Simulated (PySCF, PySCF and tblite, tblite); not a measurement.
# C₆H₁₃N: conformers and averaged spectra, part 4 of 4

PySCF and tblite. Atoms count from 0.

## 19. Couplings, conformer 4: B3LYP/pcSseg-1+pcJ-1

Job settings and geometry (Å):

```
{"job": {"xc": "B3LYP", "basis": {"default": "pcSseg-1", "H": "pcJ-1"}, "nuclei": ["H", "F", "P", "Si", "B"], "kind": "j"}, "charge": 0, "multiplicity": 1}
N      1.615425    -0.367558     1.127227
C      1.236361    -0.042926    -0.239330
C      0.509907     1.304234    -0.260793
C     -0.824327     1.253067     0.476563
C     -1.719357     0.149454    -0.078981
C     -1.012933    -1.202548    -0.053287
C      0.321901    -1.140580    -0.788771
H      2.242244     0.342586     1.500477
H      2.123825    -1.249151     1.155372
H      2.112983     0.036728    -0.918590
H      1.162307     2.083437     0.170783
H      0.343842     1.591792    -1.313783
H     -1.330221     2.230146     0.410068
H     -0.633099     1.060865     1.544833
H     -1.996129     0.395526    -1.121208
H     -2.663496     0.099700     0.487662
H     -1.653778    -1.981311    -0.498014
H     -0.828891    -1.495083     0.993233
H      0.839592    -2.114341    -0.735261
H      0.148697    -0.943358    -1.861235
```

What it wrote:

```text
coarse grid: 15640 points
cycle   1  E = -291.0755989771  dE =  6.172e-01  |g| = 5.697e-01  |ddm| = 3.342e+00
cycle   2  E = -290.9998083080  dE =  7.579e-02  |g| = 8.087e-01  |ddm| = 1.275e+00
cycle   3  E = -291.1591960044  dE = -1.594e-01  |g| = 5.460e-02  |ddm| = 8.045e-01
cycle   4  E = -291.1597572514  dE = -5.612e-04  |g| = 1.734e-02  |ddm| = 7.044e-02
cycle   5  E = -291.1598101141  dE = -5.286e-05  |g| = 8.618e-03  |ddm| = 2.194e-02
cycle   6  E = -291.1598271611  dE = -1.705e-05  |g| = 8.002e-04  |ddm| = 7.446e-03
cycle   7  E = -291.1598272768  dE = -1.156e-07  |g| = 3.358e-04  |ddm| = 9.817e-04
final grid: 148080 points
cycle   8  E = -291.2165883646  dE = -5.652e-05  |g| = 6.627e-03  |ddm| = 3.414e-02
cycle   9  E = -291.2165778348  dE =  1.053e-05  |g| = 9.352e-03  |ddm| = 1.367e-02
cycle  10  E = -291.2165991688  dE = -2.133e-05  |g| = 4.578e-04  |ddm| = 8.442e-03
cycle  11  E = -291.2165992104  dE = -4.161e-08  |g| = 1.409e-04  |ddm| = 6.886e-04
cycle  12  E = -291.2165992138  dE = -3.381e-09  |g| = 7.480e-05  |ddm| = 1.909e-04
cycle  13  E = -291.2165992150  dE = -1.230e-09  |g| = 7.979e-06  |ddm| = 7.336e-05
cycle  14  E = -291.2165992151  dE = -1.137e-11  |g| = 2.992e-06  |ddm| = 8.113e-06
converged SCF energy = -291.2165992151

Indirect spin-spin couplings (Hz)
  i      j    bonds     total        FC       PSO       DSO        SD
  7 H    8 H    2    -10.270   -10.703     4.448    -4.015         -
  7 H    9 H    3      2.519     2.695     0.403    -0.579         -
  7 H   11 H    4     -0.511    -0.275     1.267    -1.504         -
  7 H   13 H    5      0.184     0.116    -0.548     0.617         -
  7 H   14 H    6     -0.219     0.001     1.207    -1.427         -
  7 H   15 H    6     -0.209    -0.020     1.012    -1.202         -
  7 H   16 H    5     -0.315    -0.059     1.506    -1.762         -
  7 H   17 H    5     -0.246    -0.091     0.958    -1.113         -
  7 H   18 H    4     -0.178     0.091     1.652    -1.921         -
  7 H   19 H    4      2.600     2.896     1.769    -2.066         -
  8 H    9 H    3      2.578     2.752     0.396    -0.571         -
  8 H   10 H    4     -0.183     0.086     1.648    -1.917         -
  8 H   11 H    4      2.590     2.886     1.768    -2.064         -
  8 H   12 H    5     -0.318    -0.061     1.506    -1.763         -
  8 H   13 H    5     -0.246    -0.090     0.962    -1.118         -
  8 H   14 H    6     -0.219     0.001     1.208    -1.429         -
  8 H   15 H    6     -0.210    -0.020     1.014    -1.204         -
  8 H   17 H    5      0.183     0.117    -0.538     0.604         -
  8 H   19 H    4     -0.512    -0.275     1.268    -1.504         -
  9 H   10 H    3      3.339     3.405     0.105    -0.171         -
  9 H   11 H    3      3.369     3.325    -0.337     0.381         -
  9 H   12 H    4      0.154     0.359     1.415    -1.620         -
  9 H   13 H    4     -0.977    -0.718     1.363    -1.622         -
  9 H   15 H    5      0.571     0.828     1.442    -1.700         -
  9 H   16 H    4      0.158     0.363     1.416    -1.621         -
  9 H   17 H    4     -0.978    -0.719     1.363    -1.622         -
  9 H   18 H    3      3.342     3.409     0.106    -0.173         -
  9 H   19 H    3      3.360     3.316    -0.335     0.379         -
 10 H   11 H    2    -14.993   -15.031     1.726    -1.688         -
 10 H   12 H    3      3.177     3.250     0.160    -0.234         -
 10 H   13 H    3      4.147     4.180    -0.018    -0.015         -
 10 H   14 H    4     -0.597    -0.381     1.205    -1.421         -
 10 H   15 H    4      1.370     1.583     1.442    -1.655         -
 10 H   16 H    5      0.477     0.736     1.465    -1.723         -
 10 H   18 H    4      2.221     2.474     1.517    -1.770         -
 11 H   12 H    3      4.338     4.392     0.078    -0.133         -
 11 H   13 H    3     14.717    15.097     2.185    -2.566         -
 11 H   15 H    4     -0.587    -0.363     1.230    -1.455         -
 11 H   17 H    5     -0.262     0.001     1.210    -1.473         -
 11 H   19 H    4      0.271     0.074    -1.312     1.509         -
 12 H   13 H    2    -14.313   -14.315     1.852    -1.850         -
 12 H   14 H    3      4.155     4.209     0.080    -0.135         -
 12 H   15 H    3      3.252     3.352     0.236    -0.336         -
 12 H   16 H    4      1.232     1.448     1.455    -1.671         -
 12 H   17 H    4     -0.620    -0.398     1.219    -1.441         -
 12 H   18 H    5      0.477     0.735     1.465    -1.723         -
 13 H   14 H    3     14.524    14.906     2.194    -2.576         -
 13 H   15 H    3      4.227     4.275     0.053    -0.101         -
 13 H   16 H    4     -0.621    -0.399     1.219    -1.440         -
 13 H   19 H    5     -0.262     0.001     1.210    -1.473         -
 14 H   15 H    2    -14.561   -14.557     1.843    -1.846         -
 14 H   16 H    3      4.150     4.205     0.081    -0.136         -
 14 H   17 H    3     14.525    14.907     2.194    -2.576         -
 14 H   18 H    4     -0.597    -0.381     1.205    -1.421         -
 15 H   16 H    3      3.254     3.354     0.235    -0.335         -
 15 H   17 H    3      4.220     4.268     0.053    -0.102         -
 15 H   18 H    4      1.371     1.584     1.442    -1.655         -
 15 H   19 H    4     -0.586    -0.361     1.230    -1.455         -
 16 H   17 H    2    -14.315   -14.317     1.852    -1.850         -
 16 H   18 H    3      3.182     3.256     0.160    -0.233         -
 16 H   19 H    3      4.327     4.381     0.080    -0.135         -
 17 H   18 H    3      4.142     4.175    -0.020    -0.014         -
 17 H   19 H    3     14.704    15.084     2.186    -2.566         -
 18 H   19 H    2    -14.975   -15.013     1.727    -1.689         -
```

It took 44 s on 1 thread of Intel Xeon Platinum 8559C, shared host; peak memory 1.2 GiB.

This run: HOMO -6.42 eV, LUMO 0.88 eV; dipole 1.28 D.

## 20. The ensemble: properties at WP04/pcSseg-1 in chloroform

Job settings and geometry (Å):

```
{"job": {"study": "conf", "smiles": "NC1CCCCC1", "search": {"seed": 8044, "n_embed": 90, "ff_keep": 18, "window": 3.0, "nmax": 8, "temps": [200, 250, 298.15, 350, 400], "t_ref": 298.15, "order": 0.002, "geom": true}, "level": {"nmr": {"xc": "WP04", "basis": "pcSseg-1", "solvent": "chloroform"}, "sp": {"xc": "PBE0", "basis": "def2-TZVP", "solvent": "chloroform"}, "j": {"xc": "B3LYP", "basis": {"default": "pcSseg-1", "H": "pcJ-1"}, "nuclei": ["H", "F", "P", "Si", "B"], "top": 4}}, "kind": "conf"}, "charge": 0, "multiplicity": 1}
N      2.427493    -0.708133     0.197233
C      1.024745    -0.419192     0.432841
C      0.175381    -1.616584     0.016884
C     -1.310479    -1.387734     0.269756
C     -1.806614    -0.113398    -0.405891
C     -0.973643     1.093861     0.011995
C      0.510808     0.856179    -0.244476
H      3.001753     0.083297     0.484089
H      2.587572    -0.817678    -0.804660
H      0.899384    -0.290459     1.525481
H      0.338738    -1.800146    -1.062675
H      0.539604    -2.512461     0.543062
H     -1.484267    -1.311398     1.358438
H     -1.892938    -2.257674    -0.074006
H     -2.871154     0.055066    -0.175651
H     -1.741299    -0.235557    -1.502486
H     -1.128507     1.285539     1.089464
H     -1.314524     2.000499    -0.513652
H      0.688207     0.762621    -1.333042
H      1.107336     1.720563     0.095128
```

What it wrote:

```text
conformer  sym    E(xTB)   E(DFT)   G(298.15 K)  weight  dipole/D
    1     C1      0.000    0.000    0.000   0.5698    1.618
    2     Cs      0.875    0.030    0.269   0.3619    1.535
    3     C1      1.078    1.423    1.525   0.0434    1.596
    4     Cs      1.350    1.489    1.854   0.0249    1.498

mean shielding (ppm) by class
class atoms           200 K      250 K   298.15 K      350 K      400 K
  0 N  0            198.958    199.117    199.309    199.527    199.732
  1 C  1            117.976    118.057    118.148    118.248     118.34
  2 C  2,6          133.511    133.549    133.605    133.673    133.739
  3 C  3,5          143.588    143.684    143.797    143.924    144.042
  4 C  4            143.368    143.349    143.327    143.303    143.281
  5 H  7,8           30.911     30.911      30.91     30.909     30.907
  6 H  9             29.298     29.292     29.283     29.272     29.261
  7 H  10,18         30.696     30.686     30.674     30.661     30.649
  8 H  11,19         30.055     30.058     30.063     30.068     30.073
  9 H  12,16         30.409     30.408     30.407     30.406     30.405
 10 H  13,17         30.087     30.085     30.084     30.082     30.081
 11 H  14            30.198     30.205     30.212     30.219     30.227
 12 H  15            30.548     30.539     30.529     30.518     30.507
```

The search (ETKDG and KDG, MMFF94s, GFN2-xTB) embedded 90 structures, kept 9 distinct ones after the force field and 4 after xTB; 4 were carried on (window 3.0 kcal/mol at the search's own energies). Energies: PBE0/def2-TZVP in chloroform with D3(BJ).

The conformers at 298 K:

```tsv
no.	group	mirror pair	ΔE xTB	ΔE DFT	ΔG	weight (%)	μ (D)	H7–N0–C1–C2 (°)	A, B, C (GHz)
1	C1	yes	0.00	0.00	0.00	57.0	1.62	-179	4.28, 2.22, 1.61
2	Cs	no	0.88	0.03	0.27	36.2	1.53	-61	4.29, 2.24, 1.61
3	C1	yes	1.08	1.42	1.52	4.3	1.60	180	3.55, 2.60, 1.97
4	Cs	no	1.35	1.49	1.85	2.5	1.50	-61	3.54, 2.64, 1.99
```

Energies in kcal/mol. ΔG holds xTB vibrations and rotation, symmetry numbers and mirror pairs.

Weights (%) by temperature:

```tsv
no.	200 K	250 K	298 K	350 K	400 K
1	58.2	57.9	57.0	55.8	54.5
2	39.7	37.8	36.2	34.7	33.4
3	1.3	2.7	4.3	6.1	7.8
4	0.8	1.6	2.5	3.5	4.3
```

How the weights hang on the way they are made:

```tsv
scheme	1	2	3	4	mean μ (D)
DFT free energy	57	36	4	2	1.58
DFT energy, symmetry counted	62	30	6	3	1.59
DFT energy alone	47	45	4	4	1.57
xTB energy, symmetry counted	75	9	12	4	1.60
xTB free energy	74	11	10	4	1.60
lowest conformer only	100	0	0	0	1.62
equal weights	25	25	25	25	1.56
conformers found from three starts alone	0	0	0	100	1.50
```

Shifts against references run at the same level (¹H TMS 31.55, ¹³C TMS 173.1, ¹⁵N NH3 249.6 ppm of shielding), by class of atoms, at 298 K:

```tsv
atoms	environment	no. 1	no. 2	no. 3	average
C1	sp3 CH bonded to N	55.2	55.2	51.5	55.0
C2, C6	sp3 CH2 in a ring	40.7	38.1	37.0	39.5
C4	sp3 CH2 in a ring	29.7	29.7	30.3	29.8
C3, C5	sp3 CH2 in a ring	30.0	29.1	24.8	29.3
H9	hydrogen on an sp3 CH bonded to N	2.06	2.51	2.57	2.26
H11, H19	hydrogen on an sp3 CH2 in a ring	1.56	1.41	1.32	1.48
H13, H17	hydrogen on an sp3 CH2 in a ring	1.47	1.45	1.33	1.46
H14	hydrogen on an sp3 CH2 in a ring	1.35	1.36	1.08	1.34
H12, H16	hydrogen on an sp3 CH2 in a ring	1.15	1.12	1.23	1.14
H15	hydrogen on an sp3 CH2 in a ring	0.97	1.02	1.40	1.02
H10, H18	hydrogen on an sp3 CH2 in a ring	0.78	0.93	1.36	0.87
H7, H8	hydrogen on an amine nitrogen	0.57	0.73	0.83	0.64
N0	amine nitrogen	51.9	49.3	40.9	50.3
```

Couplings (Hz, B3LYP/pcSseg-1+pcJ-1; one pair named for each class), from conformers that hold 100 % of the weight:

```tsv
pair	bonds	no. 1	no. 2	no. 3	average
H12–H13	2	-15.0	-14.9	-15.4	-15.0
H14–H15	2	-14.8	-14.7	-14.8	-14.8
H10–H11	2	-14.2	-14.3	-14.7	-14.3
H7–H8	2	-10.9	-10.7	-10.6	-10.8
H10–H12	3	14.2	14.8	3.2	13.7
H12–H15	3	14.2	14.2	3.2	13.5
H9–H10	3	11.7	11.2	3.1	10.9
H7–H9	3	9.7	2.6	10.0	6.9
H11–H13	3	3.5	3.5	15.2	4.3
H9–H11	3	4.2	4.4	4.3	4.3
H10–H13	3	4.2	4.2	4.1	4.2
H13–H15	3	4.1	4.2	4.2	4.2
H11–H19	4	2.0	2.1	0.4	1.9
H13–H17	4	1.8	1.6	0.0	1.6
H11–H14	4	1.3	1.2	0.0	1.2
H9–H13	4	-0.6	-0.7	-0.9	-0.7
H11–H15	4	-0.6	-0.6	-0.6	-0.6
H12–H17	4	-0.5	-0.6	-0.6	-0.6
H10–H14	4	-0.5	-0.5	-0.6	-0.5
H10–H19	4	-0.5	-0.6	0.0	-0.5
```

Effective distances for nuclear Overhauser effects, ⟨r⁻⁶⟩^(−1/6) over all pairs of two classes (Å): H14···H15 1.77; H10···H11 1.98; H12···H13 1.98; H9···H11 2.46; H12···H14 2.48; H13···H15 2.48; H7···H9 2.51; H13···H14 2.53.

## 21. Outcome

What follows sums up all 4 parts.

```
                                         quantity                                                value
                                       conformers  4; the first in weight is no. 1 (C1), 57 % at 298 K
                          root-mean-square dipole                                               1.58 D
averaged ¹³C shifts (WP04/pcSseg-1 in chloroform)                           55.0, 39.5, 29.8, 29.3 ppm
 averaged ¹H shifts (WP04/pcSseg-1 in chloroform)   2.26, 1.48, 1.46, 1.34, 1.14, 1.02, 0.87, 0.64 ppm
```

What this shows: Conformer 1 leads with 57 % at 298 K, and its share goes from 58 % at 200 K to 55 % at 400 K. Among conformers over 5 %, H9 differs by 0.45 ppm, while the average moves by 0.04 ppm from 200 to 400 K. Among vicinal couplings, H11–H13 differs most between the conformers listed (3.5 for no. 1, 3.5 for no. 2, 15.2 for no. 3; average 4.3 Hz). Protons on O, N, S or Se exchange and bind to solvent, so their values hold for the lone molecule only.
